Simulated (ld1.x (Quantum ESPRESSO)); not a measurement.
**A TM potential for platinum, from input to tests**

Do these settings give a usable potential? It is generated, then checked for transferability, scattering, ghosts and hardness.

The numbers are computed with ld1.x (Quantum ESPRESSO) 7.5 (PBE, scalar-relativistic, spin-unpolarised reference atom).

### Step 1. Settings

The settings as typed:

- element: platinum (Pt, Z = 78)
- type: norm-conserving Troullier–Martins (Kleinman–Bylander form)
- frozen core: [Xe] 4f14
- valence charge: 10
- reference configuration: 5d8 6s0 6p0 (charge +2)
- partial waves: 6s (bound, empty): rc 2.00 bohr; 6p (bound, empty): rc 2.20 bohr; 5d (bound): rc 1.90 bohr
- local potential: all-electron potential smoothed inside 1.90 bohr (lloc = -1)
- core correction: Bessel-smoothed model core inside 1.90 bohr

The nodes and maxima of the atom's own shells, from an earlier all-electron run, set the scale for the radii.

All-electron outer shells of the reference configuration (PBE, scalar-relativistic, ld1.x):

```
shell  level (eV)  outermost node (bohr)  outermost maximum (bohr)
   5p      -76.84                   0.53                      0.98
   5d      -25.88                   0.57                      1.24
   6s      -22.13                   1.13                      2.18
   6p      -14.35                   1.33                      2.77
   5f       -4.12                   0.72                      5.44
```

### Step 2. Generation

The input, Pt.in:

```
 &input
   title='Pt', zed=78., rel=1, dft='PBE', iswitch=3,
   config='[Xe] 4f14 5d8 6s0 6p0',
   nld=3, rlderiv=2.40, eminld=-4.0, emaxld=5.0, deld=0.02
 /
 &inputp
   pseudotype=2, tm=.true., lloc=-1, rcloc=1.90,
   nlcc=.true., new_core_ps=.true., rcore=1.90,
   file_pseudopw='Pt.UPF', file_wfcaegen='ae.wfc', file_wfcncgen='nc.wfc', file_beta='beta', file_chi='chi'
 /
3
6S  1  0   0.00   0.00  2.00  2.00  0.0
6P  2  1   0.00   0.00  2.20  2.20  0.0
5D  3  2   8.00   0.00  1.90  1.90  0.0
 &test
   configts(1)='5d8 6s0 6p0'
 /
```

The run is started by

```console
$ ld1.x < Pt.in > Pt.out
```

The output, Pt.out (without the banner and most projector matrices):

```text
     Program LD1 v.7.5
     --------------------------- All-electron run ----------------------------

     Pt
     scalar relativistic calculation

     atomic number is 78.00
     dft =PBE   lsd =0 sic =0 latt =0  beta=0.20 tr2=1.0E-14
     Exchange-correlation= PBE
                           (   1   4   3   4   0   0   0)
     mesh =1277 r(mesh) =  98.81913 a.u. xmin = -7.00 dx = 0.01250
     1 Ry =  13.60569312 eV, c = 137.03599908

     n l     nl                  e(Ry)          e(Ha)          e(eV)
     1 0     1S 1( 2.00)     -5766.7283     -2883.3641    -78460.3351
     2 0     2S 1( 2.00)     -1014.3175      -507.1587    -13800.4924
     2 1     2P 1( 6.00)      -879.1244      -439.5622    -11961.0972
     3 0     3S 1( 2.00)      -239.4386      -119.7193     -3257.7285
     3 1     3P 1( 6.00)      -200.0764      -100.0382     -2722.1778
     4 0     4S 1( 2.00)       -52.6659       -26.3329      -716.5554
     4 1     4P 1( 6.00)       -39.7601       -19.8801      -540.9643
     3 2     3D 1(10.00)      -157.4341       -78.7171     -2142.0001
     5 0     5S 1( 2.00)        -9.0232        -4.5116      -122.7664
     5 1     5P 1( 6.00)        -5.6479        -2.8240       -76.8438
     4 2     4D 1(10.00)       -24.0973       -12.0487      -327.8607
     4 3     4F 1(14.00)        -6.6955        -3.3478       -91.0973
     5 2     5D 1( 8.00)        -1.9020        -0.9510       -25.8777
     6 0     6S 1( 0.00)        -1.6268        -0.8134       -22.1336
     6 1     6P 1( 0.00)        -1.0547        -0.5273       -14.3496

     final scf error:  7.2E-15 reached in  29 iterations

     Etot =  -36824.897554 Ry,  -18412.448777 Ha, -501028.255409 eV

     Ekin =   41081.263181 Ry,   20540.631591 Ha,  558939.059948 eV
     Encl =  -91405.945529 Ry,  -45702.972765 Ha,-1243641.244490 eV
     Eh   =   14206.916116 Ry,    7103.458058 Ha,  193294.940896 eV
     Exc  =    -707.131322 Ry,    -353.565661 Ha,   -9621.011762 eV

     normalization and overlap integrals

     s(1S/1S) =  1.000000  <r> =   0.0171  <r2> =    0.0004  r(max) =   0.0106
     s(2S/2S) =  1.000000  <r> =   0.0723  <r2> =    0.0062  r(max) =   0.0612
     s(2P/2P) =  1.000000  <r> =   0.0652  <r2> =    0.0052  r(max) =   0.0507
     s(3S/3S) =  1.000000  <r> =   0.1871  <r2> =    0.0400  r(max) =   0.1726
     s(3P/3P) =  1.000000  <r> =   0.1882  <r2> =    0.0411  r(max) =   0.1726
     s(4S/4S) =  1.000000  <r> =   0.4150  <r2> =    0.1944  r(max) =   0.3890
     s(4P/4P) =  1.000000  <r> =   0.4419  <r2> =    0.2219  r(max) =   0.4089
     s(3D/3D) =  1.000000  <r> =   0.1704  <r2> =    0.0340  r(max) =   0.1396
     s(5S/5S) =  1.000000  <r> =   0.9514  <r2> =    1.0157  r(max) =   0.8657
     s(5P/5P) =  1.000000  <r> =   1.0998  <r2> =    1.3677  r(max) =   0.9810
     s(4D/4D) =  1.000000  <r> =   0.4682  <r2> =    0.2534  r(max) =   0.4193
     s(4F/4F) =  1.000000  <r> =   0.5160  <r2> =    0.3244  r(max) =   0.3842
     s(5D/5D) =  1.000000  <r> =   1.5566  <r2> =    2.8380  r(max) =   1.2439
     s(6S/6S) =  1.000000  <r> =   2.4936  <r2> =    6.9789  r(max) =   2.1832
     s(6P/6P) =  1.000000  <r> =   3.1690  <r2> =   11.2812  r(max) =   2.7685

     ------------------------ End of All-electron run ------------------------

     --------------------- Generating NC pseudopotential ---------------------

      Generating local potential from pseudized AE potential:
      Matching radius rcloc =   1.9000

      Local pseudo, rcloc= 1.903 Estimated cut-off energy=     6.55 Ry

      Computing core charge for nlcc:

       r > 1.90 : true rho core
      Core charge pseudized with two Bessel functions
      Integrated core pseudo-charge :   6.92

      Wfc   6S  rcut= 2.000  Using Troullier-Martins method

      Wfc   6P  rcut= 2.211  Using Troullier-Martins method

      Wfc   5D  rcut= 1.903  Using Troullier-Martins method

     ------------------- End of pseudopotential generation -------------------

     [... the all-electron block is printed once more ...]


     Computing logarithmic derivative in   2.39782
     Computing logarithmic derivative in   2.39782
     Computing the partial wave expansion
     R is outside the sphere for l=    0 j= 0.00
     R is outside the sphere for l=    1 j= 0.00
     R is outside the sphere for l=    2 j= 0.00

     ---------------------- Testing the pseudopotential ----------------------

     Pt
     scalar relativistic calculation

     atomic number is 78.00   valence charge is 10.00
     dft =PBE   lsd =0 sic =0 latt =0  beta=0.20 tr2=1.0E-14
     mesh =1277 r(mesh) =  98.81913 xmin = -7.00 dx = 0.01250

     n l     nl             e AE (Ry)        e PS (Ry)    De AE-PS (Ry)
     3 2     5D   1( 8.00)       -1.90197       -1.90198        0.00001
     1 0     6S   1( 0.00)       -1.62679       -1.62679        0.00000
     2 1     6P   1( 0.00)       -1.05468       -1.05467       -0.00000

     eps = 7.3E-15  iter =  4

     Etot =  -36824.897554 Ry,  -18412.448777 Ha, -501028.255409 eV
     Etotps =   -59.956441 Ry,     -29.978220 Ha,    -815.748935 eV

     Ekin =      39.949541 Ry,      19.974771 Ha,     543.541201 eV
     Encl =    -110.477396 Ry,     -55.238698 Ha,   -1503.121547 eV
     Ehrt =      37.119117 Ry,      18.559559 Ha,     505.031321 eV
     Ecxc =     -19.378749 Ry,      -9.689374 Ha,    -263.661310 eV
     (Ecc =      -8.854111 Ry,      -4.427055 Ha,    -120.466311 eV)
     Epseu=      -7.168955 Ry,      -3.584477 Ha,     -97.538600 eV

     ---------------------- End of pseudopotential test ----------------------
```

Run time: 2.9 s. Hardware: 1 thread of Neoverse-V1, shared host. (Generation and the later configuration tests together.)

Partial waves on a coarse radial grid (AE all-electron, PS pseudo):

```
r (bohr)    5d AE   5d PS
   0.110   0.2804  0.0032
   0.220  -0.1077  0.0245
   0.330  -0.4088  0.0773
   0.440  -0.3311  0.1668
   0.550  -0.0629  0.2884
   0.660   0.2340  0.4289
   0.770   0.4855  0.5705
   0.880   0.6701  0.6955
   0.990   0.7900  0.7913
   1.100   0.8562  0.8519
   1.210   0.8813  0.8782
   1.320   0.8770  0.8759
   1.430   0.8526  0.8525
   1.540   0.8149  0.8150
   1.650   0.7692  0.7692
   1.760   0.7191  0.7191
   1.870   0.6673  0.6673
   1.980   0.6155  0.6155
   2.090   0.5649  0.5649
   2.200   0.5163  0.5163
   2.310   0.4703  0.4703
   2.420   0.4271  0.4271
   2.530   0.3868  0.3868
   2.640   0.3496  0.3496
   2.750   0.3154  0.3154
   2.860   0.2840  0.2840
```

(Part 1 of 2 ends here.)
